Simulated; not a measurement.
# CuO+ (triplet): trial inputs and their diagnosis

2 inputs are run for CuO+ (triplet) as typed; the log has to tell whether the result can be used and what must change.

Program: an electronic-structure code, Gaussian basis. Level of theory: the settings change from run to run. These are calculated values, not measurements.

13 further runs of the same task are left out: 2 for a known fault of the program, 4 that didn't finish, 7 set aside as unsound or not needed.

**1. The system**

The geometry is a PBE0/def2-TZVP stationary point (not a proven minimum).

2 atoms, charge 1, spin multiplicity 3.

Atoms are counted from 1 here; the program's logs count them from 0.

Bond lengths: Cu1–O2 1.812 Å.

**2. Try 1**

Input file in.yaml:

```yaml
crystal:
  periodic: [false, false, false]
  atoms:
    - {symbol: Cu, position_ang: [0.000000, 0.000000, 0.000000]}
    - {symbol: O, position_ang: [0.000000, 0.000000, 1.811600]}
basis:
  gaussian: {orbitals: def2-SVP}
total_charge: 1
magnetization: {spin_polarized: false, initial_magnetization: 2}
correlation: {method: fic_mrcisd_q, electrons: outside_noble_gas}
accuracy: high
```

Command:

```sh
$ dft run in.yaml --threads 1 --pin off --events-out ev --progress --plain --max-ram 2393MiB
```

Log:

```text
Error: this correlation method needs an active space: name one as the reference
```

It took 0.03 s on 1 thread of Arm Neoverse N1, shared host.

What is wrong: The run was refused. This method needs an active space and has none. Fix: add an active_space block.

**3. Try 2**

Input file in.yaml:

```yaml
crystal:
  periodic: [false, false, false]
  atoms:
    - {symbol: Cu, position_ang: [0.000000, 0.000000, 0.000000]}
    - {symbol: O, position_ang: [0.000000, 0.000000, 1.811600]}
basis:
  gaussian: {orbitals: STO-3G}
total_charge: 1
magnetization: {spin_polarized: false, initial_magnetization: 2}
correlation: {method: ccsd(t), electrons: valence}
output: {forces: true}
```

The command is unchanged.

Log:

```text
Error: YAML parse error: error: line 10 column 23: unknown variant `ccsd(t)`, expected one of mp2, rpa, ccsd, ccsd_t, bccd, bccd_t, ccsdt, ccsdt_q, ccsdt_q_b, ccsdtq, fci, sc_nevpt2, fic_nevpt4_sd, fic_mrcisd_q, fic_mrcisd_q_relaxed
  --> <input>:10:23
   |
 8 | total_charge: 1
 9 | magnetization: {spin_polarized: false, initial_magnetization: 2}
10 | correlation: {method: ccsd(t), electrons: valence}
   |                       ^ unknown variant `ccsd(t)`, expected one of mp2, rpa, ccsd, ccsd_t, bccd, bccd_t, ccsdt, ccsdt_q, ccsdt_q_b, ccsdtq, fci, sc_nevpt2, fic_nevpt4_sd, fic_mrcisd_q, fic_mrcisd_q_relaxed
11 | output: {forces: true}
   |
```

Run time: 0.03 s. Hardware: 1 thread of Arm Neoverse N1, shared host.

**Diagnosis.** The run was refused. The method's name isn't one that the program knows. Cure: name one from the list in the message.

**4. Summary**

```
try                    level    ended                                               cause    time
  1  'fic_mrcisd_q'/def2-SVP  refused      this method needs an active space and has none  0.03 s
  2         'ccsd(t)'/STO-3G  refused  the method's name isn't one that the program knows  0.03 s
```

2 refused.
